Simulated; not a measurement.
**H₂ on a two-dimensional sheet of Ge of the honeycomb type: a line through a two-coordinate scan**

One line of a two-coordinate grid on H₂ on a two-dimensional sheet of Ge of the honeycomb type (8 atoms of substrate and one adsorbate in a 2 × 2 cell): distance H9-H10 is varied, at height of the H2 axis above the plane of Ge1 = 1.09 Å.

Program: an electronic-structure code. Level of theory: DFT PBE+D3(BJ), scalar-relativistic, plane waves, PAW. These are calculated values, not measurements.

13 further runs of the same task are left out: 1 that didn't finish, 12 set aside as unsound or not needed. Runs told in other sessions of the task aren't counted.

### 1 The system as given

Symmetry: Cm, No. 8, monoclinic system. Conventional cell: a = 13.935 Å, b = 8.045 Å, c = 18.684 Å, α = 90.00°, β = 90.00°, γ = 90.00°. Around Ge (site symmetry m) lie 2 H at 1.14 Å. Ge (site symmetry 1) has 3 Ge at 2.42 Å in its first shell of neighbours. Ge (site symmetry m) is surrounded by 3 Ge at 2.42 Å. Ge (site symmetry 1) has 3 Ge at 2.42 Å and 1 H at 2.71 Å in its first shell of neighbours. Around H (site symmetry 1) lie 1 H at 0.65 Å and 1 Ge at 1.14 Å.

Structure file:

```cif
data_structure
_symmetry_space_group_name_H-M 'P 1'
_symmetry_Int_Tables_number 1
_cell_length_a 8.0454
_cell_length_b 8.0454
_cell_length_c 18.6843
_cell_angle_alpha 90.000
_cell_angle_beta 90.000
_cell_angle_gamma 120.000
_cell_volume 1047.37
loop_
_atom_site_label
_atom_site_type_symbol
_atom_site_fract_x
_atom_site_fract_y
_atom_site_fract_z
_atom_site_occupancy
Ge1 Ge 0.16667 0.33333 0.25071 1
Ge2 Ge 0.16667 0.83333 0.25071 1
Ge3 Ge 0.66667 0.33333 0.25071 1
Ge4 Ge 0.66667 0.83333 0.25071 1
Ge5 Ge 0.33333 0.16667 0.21408 1
Ge6 Ge 0.33333 0.66667 0.21408 1
Ge7 Ge 0.83333 0.16667 0.21408 1
Ge8 Ge 0.83333 0.66667 0.21408 1
H1 H 0.12627 0.33333 0.30904 1
H2 H 0.20706 0.33333 0.30904 1
```

This is the geometry of the first run shown, built on a cell relaxed beforehand with the same method.

### 2 What is varied

Atoms count from 1 in the order of the input.

H2 lies flat over one site of a rigid substrate while its bond length and height are varied.

- distance H9-H10: 8 values from 0.650 to 2.650 Å
- height of the H2 axis above the plane of Ge1: 9 values from 0.45 to 3.60 Å

Nothing else is relaxed. Points are written as (first, second).

### 3 Grid point (0.650 Å, 1.09 Å)

The cell repeats along c, and a dipole correction in the vacuum removes the field between the copies.

The input, input.yaml:

```yaml
crystal:
  lattice:
    - [8.0453790286, 0.0, 0.0]
    - [-4.0226895143, 6.9675026219, 0.0]
    - [0.0, 0.0, 18.6842610465]
  atoms:
    - { symbol: Ge, position: [0.1666666667, 0.3333333333, 0.2507062514] }
    - { symbol: Ge, position: [0.1666666667, 0.8333333333, 0.2507062514] }
    - { symbol: Ge, position: [0.6666666667, 0.3333333333, 0.2507062514] }
    - { symbol: Ge, position: [0.6666666667, 0.8333333333, 0.2507062514] }
    - { symbol: Ge, position: [0.3333333333, 0.1666666667, 0.2140839282] }
    - { symbol: Ge, position: [0.3333333333, 0.6666666667, 0.2140839282] }
    - { symbol: Ge, position: [0.8333333333, 0.1666666667, 0.2140839282] }
    - { symbol: Ge, position: [0.8333333333, 0.6666666667, 0.2140839282] }
    - { symbol: H, position: [0.1262708073, 0.3333333333, 0.3090441218] }
    - { symbol: H, position: [0.2070625261, 0.3333333333, 0.3090441218] }
basis:
  ecutwfc: 420
kpoints:
  mp_grid: { grid: [6, 6, 1] }
hamiltonian:
  xc: pbe
  pseudopotentials: { kind: paw, paw: { folder: soft_1 } }
  dispersion: d3bj
scf:
  occupations: { method: gaussian, width: 0.1 }
output:
  forces: true
  eigenvalues: true
efield:
  axis: 3
  dipole_correction: true
  ramp_width: 0.04
```

On the command line:

```
$ dft run input.yaml --threads 2 --pin off --max-ram 6144MiB --backend cpu --events-out ev --progress --plain --runs-dir out
```

The log of the run (excerpt; [...] marks lines left out):

```text
Warning: RAYON_NUM_THREADS=2 ignored (pool sized by the plan → 2); use --threads N
[...]
Pseudopotentials: kind: paw
Pseudopotential: Ge, paw, valence charge 14, recommended cutoff 420 eV (normal), <dir>
Pseudopotential: H, paw, valence charge 1, recommended cutoff 420 eV (normal), <dir>
Functional definition: PBE
[...]
Crystal: 10 atoms, lattice volume = 1047.369 Å³
Basis set: ecut = 420 eV, 20493 PW (Γ), exchange–correlation on 108×108×250 points (8 copies of the dense FFT grid, shifted against one another)
Bands: 69, of which v1, the nominal top of the filled ones, is band 57 counted from 1 (56 counted from 0)
Symmetry: 2 space group operations
Space group: Cm (ITA 8), of the structure as read, at distance tolerance 1.0e-4 Å
k-points: 13 of 36 (time reversal used)
[...]
SCF iter   1: F=—  HF=-34380.982654 eV  |F-HF|=—  |Δ(HF+E_count)|=         —  Δρ=2.40e-2  dr2=4.70e0  ethr=3.10e-3  p=-0.000 e·Å  D=-4.53e-7 V/Å  ΔV_dip=0.00 eV  dr2_dipole=2.77e-2  V_vac-E_F(+/−)=5.58/5.58 eV  ⟨swp⟩=9.5  Hψ=4646  notcnv=0  defer=2
[...]
SCF iter  10: F=-34379.714855 eV  HF=-34379.714855 eV  |F-HF|=2.72e-8  |Δ(HF+E_count)|=   7.69e-7  Δρ=1.45e-6  dr2=2.78e-8  ethr=8.77e-11  p=0.267 e·Å  D=4.61e-2 V/Å  ΔV_dip=-0.86 eV  dr2_dipole=5.92e-11  V_vac-E_F(+/−)=3.73/4.59 eV  ⟨swp⟩=16.9  Hψ=5275  notcnv=0
[...]
SCF converged after 10 iterations
Free energy (F): -34379.714855 eV
[...]
E sigma→0 (E₀):  -34379.714849 eV
Entropy (-TS):   -0.000011 eV (-0.001 meV/atom)
Fermi energy:    -1.914285 eV
Dipole field:    D = 0.046118 V/Å  (p = 0.266938 e·Å, saw-weighted, corrected)
Work function:   Φ+ = 3.7295 eV   Φ− = 4.5913 eV
Levels:          The Fermi level and band energies are counted from a zero that moves with the ramp; work functions are not
[...]
--- Forces (eV/Å), atoms counted from 1 ---
  atom   1  Ge     0.00000000     0.28332387   -33.62852348
  atom   2  Ge    -0.13358795    -0.18196452     0.35235949
  atom   3  Ge     0.00000000     0.31992776     0.44293917
  atom   4  Ge     0.13358795    -0.18196452     0.35235949
  atom   5  Ge     0.57326293    -0.40010593    -0.61548416
  atom   6  Ge     0.00000000     0.71884274    -0.47870534
  atom   7  Ge    -0.57326293    -0.40010593    -0.61548416
  atom   8  Ge     0.00000000    -0.01148444    -0.21617376
[...]
--- Band table (eV; the first three rows and the last of 13) ---
[...]
```

Wall time 97 s (2 threads of Arm Neoverse N1, shared host); peak memory 1.5 GiB.

From the log: gap on the mesh 0.52 eV (a mesh can miss band crossings, so it may be none); dipole along +c 0.267 e·Å per cell.

### 4 Point (0.750 Å, 1.09 Å)

input.yaml, as its differences from that of step 3:

```diff
@@ -14,4 +14,4 @@
     - { symbol: Ge, position: [0.8333333333, 0.6666666667, 0.2140839282] }
-    - { symbol: H, position: [0.1262708073, 0.3333333333, 0.3090441218] }
-    - { symbol: H, position: [0.2070625261, 0.3333333333, 0.3090441218] }
+    - { symbol: H, position: [0.1200560597, 0.3333333333, 0.3090441218] }
+    - { symbol: H, position: [0.2132772737, 0.3333333333, 0.3090441218] }
 basis:
```

On the command line:

```
$ dft run input.yaml --threads 2 --pin off --max-ram 6144MiB --backend cpu --events-out ev --progress --plain --runs-dir out
```

The log of the run (excerpt; [...] marks lines left out):

```text
[...]
SCF converged after 10 iterations
Free energy (F): -34380.709389 eV
[...]
E sigma→0 (E₀):  -34380.709380 eV
Entropy (-TS):   -0.000018 eV (-0.002 meV/atom)
Fermi energy:    -1.931936 eV
Dipole field:    D = 0.042691 V/Å  (p = 0.247104 e·Å, saw-weighted, corrected)
Work function:   Φ+ = 3.7804 eV   Φ− = 4.5781 eV
Levels:          The Fermi level and band energies are counted from a zero that moves with the ramp; work functions are not
[...]
--- Forces (eV/Å), atoms counted from 1 ---
  atom   1  Ge     0.00000000     0.37943645   -30.70447681
  atom   2  Ge    -0.10401052    -0.20421971     0.35188278
  atom   3  Ge     0.00000000     0.34475974     0.47279301
  atom   4  Ge     0.10401052    -0.20421971     0.35188278
  atom   5  Ge     0.58727793    -0.43446766    -0.66288674
  atom   6  Ge     0.00000000     0.75368614    -0.46962987
  atom   7  Ge    -0.58727793    -0.43446766    -0.66288674
  atom   8  Ge     0.00000000    -0.01773164    -0.22223450
[...]
--- Band table (eV; the first three rows and the last of 13) ---
[...]
```

It took 98 s on 2 threads of Arm Neoverse N1, shared host; peak memory 1.5 GiB.

From the log: gap on the mesh 0.51 eV (a mesh can miss band crossings, so it may be none); dipole along +c 0.247 e·Å per cell.

### 5 Variant: xc lda, mixing.algorithm msr1, mixing.beta 0.5, ecutwfc left out

input.yaml, as its differences from that of step 4:

```diff
@@ -16,4 +16,2 @@
     - { symbol: H, position: [0.2132772737, 0.3333333333, 0.3090441218] }
-basis:
-  ecutwfc: 420
 kpoints:
@@ -21,3 +19,3 @@
 hamiltonian:
-  xc: pbe
+  xc: lda
   pseudopotentials: { kind: paw, paw: { folder: soft_1 } }
@@ -26,2 +24,3 @@
   occupations: { method: gaussian, width: 0.1 }
+  mixing: { algorithm: msr1, beta: 0.5 }
 output:
```

On the command line:

```
$ dft run input.yaml --threads 2 --pin off --max-ram 6144MiB --backend cpu --events-out ev --progress --plain --runs-dir out
```

The log of the run (excerpt; [...] marks lines left out):

```text
Warning: <dir> the record states the generating functional pbe (its physics header spells it `PBE`), which answers neither for hamiltonian.xc's functional nor for the lda family's — results may be inconsistent (PPs are generated against a specific XC)
[...]
Warning: the engine holds no damping parameters fitted to this dispersion correction and functional, so the run takes those fitted to pbe (hamiltonian.dispersion, under Limitations)
Warning: RAYON_NUM_THREADS=2 ignored (pool sized by the plan → 2); use --threads N
[...]
Pseudopotentials: kind: paw
Pseudopotential: Ge, paw, valence charge 14, recommended cutoff 420 eV (normal), <dir>
Pseudopotential: H, paw, valence charge 1, recommended cutoff 420 eV (normal), <dir>
Functional definition: SPW92
[...]
Crystal: 10 atoms, lattice volume = 1047.369 Å³
Basis set: ecut = 420 eV, 20493 PW (Γ)
Bands: 69, of which v1, the nominal top of the filled ones, is band 57 counted from 1 (56 counted from 0)
Symmetry: 2 space group operations
Space group: Cm (ITA 8), of the structure as read, at distance tolerance 1.0e-4 Å
k-points: 13 of 36 (time reversal used)
[...]
SCF iter  10: F=-33745.318746 eV  HF=-33745.318746 eV  |F-HF|=3.67e-9  |Δ(HF+E_count)|=   3.30e-7  Δρ=1.35e-6  dr2=3.32e-8  ethr=8.77e-11  p=0.245 e·Å  D=4.23e-2 V/Å  ΔV_dip=-0.79 eV  dr2_dipole=1.97e-10  V_vac-E_F(+/−)=4.08/4.87 eV  ⟨swp⟩=17.0  Hψ=5114  notcnv=0
[...]
SCF converged after 10 iterations
Free energy (F): -33745.318746 eV
[...]
E sigma→0 (E₀):  -33745.318619 eV
Entropy (-TS):   -0.000253 eV (-0.025 meV/atom)
Fermi energy:    -2.234109 eV
Dipole field:    D = 0.042324 V/Å  (p = 0.244977 e·Å, saw-weighted, corrected)
Work function:   Φ+ = 4.0769 eV   Φ− = 4.8677 eV
Levels:          The Fermi level and band energies are counted from a zero that moves with the ramp; work functions are not
[...]
--- Forces (eV/Å), atoms counted from 1 ---
  atom   1  Ge     0.00000000     0.36161247   -30.26830958
  atom   2  Ge    -0.10908155    -0.20525831     0.08351264
  atom   3  Ge     0.00000000     0.34383909     0.19999471
  atom   4  Ge     0.10908155    -0.20525831     0.08351264
  atom   5  Ge     0.57135924    -0.41934656    -0.37317599
  atom   6  Ge     0.00000000     0.73496491    -0.18495255
  atom   7  Ge    -0.57135924    -0.41934656    -0.37317599
  atom   8  Ge     0.00000000    -0.01752058     0.05010017
[...]
--- Band table (eV; the first three rows and the last of 13) ---
[...]
```

Wall time 95 s (2 threads of Arm Neoverse N1, shared host); peak memory 1.4 GiB.

```
    run     ending   energy change  gap (eV)  force (eV/Å)  cycles  time
 step 4  converged               -      0.51         30.71      10  98 s
variant  converged  not comparable      0.38         30.27      10  95 s
```

Total energies don't compare across a change of functional; the gap on the mesh goes from 0.51 to 0.38 eV and the largest force goes from 30.71 to 30.27 eV/Å.

### 6 Point (0.919 Å, 1.09 Å)

input.yaml, as its differences from that of step 4:

```diff
@@ -14,4 +14,4 @@
     - { symbol: Ge, position: [0.8333333333, 0.6666666667, 0.2140839282] }
-    - { symbol: H, position: [0.1200560597, 0.3333333333, 0.3090441218] }
-    - { symbol: H, position: [0.2132772737, 0.3333333333, 0.3090441218] }
+    - { symbol: H, position: [0.1095531362, 0.3333333333, 0.3090441218] }
+    - { symbol: H, position: [0.2237801971, 0.3333333333, 0.3090441218] }
 basis:
```

On the command line:

```
$ dft run input.yaml --threads 2 --pin off --max-ram 6144MiB --backend cpu --events-out ev --progress --plain --runs-dir out
```

The log of the run (excerpt; [...] marks lines left out):

```text
Warning: RAYON_NUM_THREADS=2 ignored (pool sized by the plan → 2); use --threads N
[...]
Pseudopotentials: kind: paw
Pseudopotential: Ge, paw, valence charge 14, recommended cutoff 420 eV (normal), <dir>
Pseudopotential: H, paw, valence charge 1, recommended cutoff 420 eV (normal), <dir>
Functional definition: PBE
[...]
Crystal: 10 atoms, lattice volume = 1047.369 Å³
Basis set: ecut = 420 eV, 20493 PW (Γ), exchange–correlation on 108×108×250 points (8 copies of the dense FFT grid, shifted against one another)
Bands: 69, of which v1, the nominal top of the filled ones, is band 57 counted from 1 (56 counted from 0)
Symmetry: 2 space group operations
Space group: Cm (ITA 8), of the structure as read, at distance tolerance 1.0e-4 Å
k-points: 13 of 36 (time reversal used)
[...]
SCF converged after 11 iterations
Free energy (F): -34381.980462 eV
[...]
E sigma→0 (E₀):  -34381.980394 eV
Entropy (-TS):   -0.000135 eV (-0.013 meV/atom)
Fermi energy:    -1.965153 eV
Dipole field:    D = 0.035817 V/Å  (p = 0.207315 e·Å, saw-weighted, corrected)
Work function:   Φ+ = 3.8790 eV   Φ− = 4.5483 eV
Levels:          The Fermi level and band energies are counted from a zero that moves with the ramp; work functions are not
[...]
--- Forces (eV/Å), atoms counted from 1 ---
  atom   1  Ge     0.00000000     0.54017201   -25.22777060
  atom   2  Ge    -0.04287011    -0.23995605     0.34103205
  atom   3  Ge     0.00000000     0.37636964     0.51051379
  atom   4  Ge     0.04287011    -0.23995605     0.34103205
  atom   5  Ge     0.60917114    -0.49336862    -0.73720398
  atom   6  Ge     0.00000000     0.81008281    -0.43890549
  atom   7  Ge    -0.60917114    -0.49336862    -0.73720398
  atom   8  Ge     0.00000000    -0.03101638    -0.22949132
[...]
--- Band table (eV; the first three rows and the last of 13) ---
[...]
```

It took 1.7 min on 2 threads of Arm Neoverse N1, shared host; peak memory 1.5 GiB.

From the log: gap on the mesh 0.39 eV (a mesh can miss band crossings, so it may be none); dipole along +c 0.207 e·Å per cell.

### 7 Point (1.181 Å, 1.09 Å)

input.yaml, as its differences from that of step 6:

```diff
@@ -14,4 +14,4 @@
     - { symbol: Ge, position: [0.8333333333, 0.6666666667, 0.2140839282] }
-    - { symbol: H, position: [0.1095531362, 0.3333333333, 0.3090441218] }
-    - { symbol: H, position: [0.2237801971, 0.3333333333, 0.3090441218] }
+    - { symbol: H, position: [0.0932704975, 0.3333333333, 0.3090441218] }
+    - { symbol: H, position: [0.2400628358, 0.3333333333, 0.3090441218] }
 basis:
```

On the command line:

```
$ dft run input.yaml --threads 2 --pin off --max-ram 6144MiB --backend cpu --events-out ev --progress --plain --runs-dir out
```

The log of the run (excerpt; [...] marks lines left out):

```text
[...]
SCF converged after 10 iterations
Free energy (F): -34383.669601 eV
[...]
E sigma→0 (E₀):  -34383.668270 eV
Entropy (-TS):   -0.002662 eV (-0.266 meV/atom)
Fermi energy:    -2.025070 eV
Dipole field:    D = 0.024633 V/Å  (p = 0.142576 e·Å, saw-weighted, corrected)
Work function:   Φ+ = 4.0430 eV   Φ− = 4.5033 eV
Levels:          The Fermi level and band energies are counted from a zero that moves with the ramp; work functions are not
[...]
--- Forces (eV/Å), atoms counted from 1 ---
  atom   1  Ge     0.00000000     0.72936344   -16.92835775
  atom   2  Ge     0.05733472    -0.27613391     0.30236640
  atom   3  Ge     0.00000000     0.38216194     0.52196798
  atom   4  Ge    -0.05733472    -0.27613391     0.30236640
  atom   5  Ge     0.64007807    -0.56776067    -0.81457967
  atom   6  Ge     0.00000000     0.87354530    -0.36757806
  atom   7  Ge    -0.64007807    -0.56776067    -0.81457967
  atom   8  Ge     0.00000000    -0.05291630    -0.23169812
[...]
--- Band table (eV; the first three rows and the last of 13) ---
[...]
```

Wall time 74 s (2 threads of Arm Neoverse N1, shared host); peak memory 1.5 GiB.

This gives work function 4.04 eV (top face), 4.50 eV (bottom face); gap on the mesh 0.22 eV, too small against the smearing to count; dipole along +c 0.143 e·Å per cell.

### 8 Point (1.495 Å, 1.09 Å)

input.yaml, as its differences from that of step 7:

```diff
@@ -14,4 +14,4 @@
     - { symbol: Ge, position: [0.8333333333, 0.6666666667, 0.2140839282] }
-    - { symbol: H, position: [0.0932704975, 0.3333333333, 0.3090441218] }
-    - { symbol: H, position: [0.2400628358, 0.3333333333, 0.3090441218] }
+    - { symbol: H, position: [0.0737561901, 0.3333333333, 0.3090441218] }
+    - { symbol: H, position: [0.2595771433, 0.3333333333, 0.3090441218] }
 basis:
```

On the command line:

```
$ dft run input.yaml --threads 2 --pin off --max-ram 6144MiB --backend cpu --events-out ev --progress --plain --runs-dir out
```

The log of the run (excerpt; [...] marks lines left out):

```text
[...]
SCF converged after 9 iterations
Free energy (F): -34385.342447 eV
[...]
E sigma→0 (E₀):  -34385.337311 eV
Entropy (-TS):   -0.010272 eV (-1.027 meV/atom)
Fermi energy:    -2.076285 eV
Dipole field:    D = 0.013181 V/Å  (p = 0.076296 e·Å, saw-weighted, corrected)
Work function:   Φ+ = 4.1990 eV   Φ− = 4.4454 eV
Levels:          The Fermi level and band energies are counted from a zero that moves with the ramp; work functions are not
[...]
--- Forces (eV/Å), atoms counted from 1 ---
  atom   1  Ge     0.00000000     0.83965717    -9.04301753
  atom   2  Ge     0.14702513    -0.28820644     0.24613091
  atom   3  Ge     0.00000000     0.34497279     0.48770361
  atom   4  Ge    -0.14702513    -0.28820644     0.24613091
  atom   5  Ge     0.66820626    -0.61344155    -0.85028735
  atom   6  Ge     0.00000000     0.89789102    -0.26552410
  atom   7  Ge    -0.66820626    -0.61344155    -0.85028735
  atom   8  Ge     0.00000000    -0.08357730    -0.22594079
[...]
--- Band table (eV; the first three rows and the last of 13) ---
[...]
```

Run time: 68 s. Hardware: 2 threads of Arm Neoverse N1, shared host; peak memory 1.5 GiB.

Read from this run: work function 4.20 eV (top face), 4.45 eV (bottom face); gap on the mesh 0.04 eV, too small against the smearing to count; dipole along +c 0.076 e·Å per cell.

### 9 Point (1.849 Å, 1.09 Å)

input.yaml, as its differences from that of step 8:

```diff
@@ -14,4 +14,4 @@
     - { symbol: Ge, position: [0.8333333333, 0.6666666667, 0.2140839282] }
-    - { symbol: H, position: [0.0737561901, 0.3333333333, 0.3090441218] }
-    - { symbol: H, position: [0.2595771433, 0.3333333333, 0.3090441218] }
+    - { symbol: H, position: [0.0517559836, 0.3333333333, 0.3090441218] }
+    - { symbol: H, position: [0.2815773498, 0.3333333333, 0.3090441218] }
 basis:
```

On the command line:

```
$ dft run input.yaml --threads 2 --pin off --max-ram 6144MiB --backend cpu --events-out ev --progress --plain --runs-dir out
```

The log of the run (excerpt; [...] marks lines left out):

```text
Warning: RAYON_NUM_THREADS=2 ignored (pool sized by the plan → 2); use --threads N
[...]
Pseudopotentials: kind: paw
Pseudopotential: Ge, paw, valence charge 14, recommended cutoff 420 eV (normal), <dir>
Pseudopotential: H, paw, valence charge 1, recommended cutoff 420 eV (normal), <dir>
Functional definition: PBE
[...]
Crystal: 10 atoms, lattice volume = 1047.369 Å³
Basis set: ecut = 420 eV, 20493 PW (Γ), exchange–correlation on 108×108×250 points (8 copies of the dense FFT grid, shifted against one another)
Bands: 69, of which v1, the nominal top of the filled ones, is band 57 counted from 1 (56 counted from 0)
Symmetry: 2 space group operations
Space group: Cm (ITA 8), of the structure as read, at distance tolerance 1.0e-4 Å
k-points: 13 of 36 (time reversal used)
[...]
SCF converged after 9 iterations
Free energy (F): -34386.547337 eV
[...]
E sigma→0 (E₀):  -34386.539752 eV
Entropy (-TS):   -0.015169 eV (-1.517 meV/atom)
Fermi energy:    -2.091753 eV
Dipole field:    D = 0.004299 V/Å  (p = 0.024882 e·Å, saw-weighted, corrected)
Work function:   Φ+ = 4.2965 eV   Φ− = 4.3769 eV
Levels:          The Fermi level and band energies are counted from a zero that moves with the ramp; work functions are not
[...]
--- Forces (eV/Å), atoms counted from 1 ---
  atom   1  Ge     0.00000000     0.87948058    -3.36451396
  atom   2  Ge     0.19512816    -0.30867214     0.21407368
  atom   3  Ge     0.00000000     0.31786527     0.45229093
  atom   4  Ge    -0.19512816    -0.30867214     0.21407368
  atom   5  Ge     0.65288274    -0.60983899    -0.84703616
  atom   6  Ge     0.00000000     0.88920739    -0.17753034
  atom   7  Ge    -0.65288274    -0.60983899    -0.84703616
  atom   8  Ge     0.00000000    -0.09418849    -0.22202029
[...]
--- Band table (eV; the first three rows and the last of 13) ---
[...]
```

Wall time 71 s (2 threads of Arm Neoverse N1, shared host); peak memory 1.5 GiB.

Read from this run: work function 4.30 eV (top face), 4.38 eV (bottom face); dipole along +c 0.025 e·Å per cell.

(Part 1 of 2 ends here.)
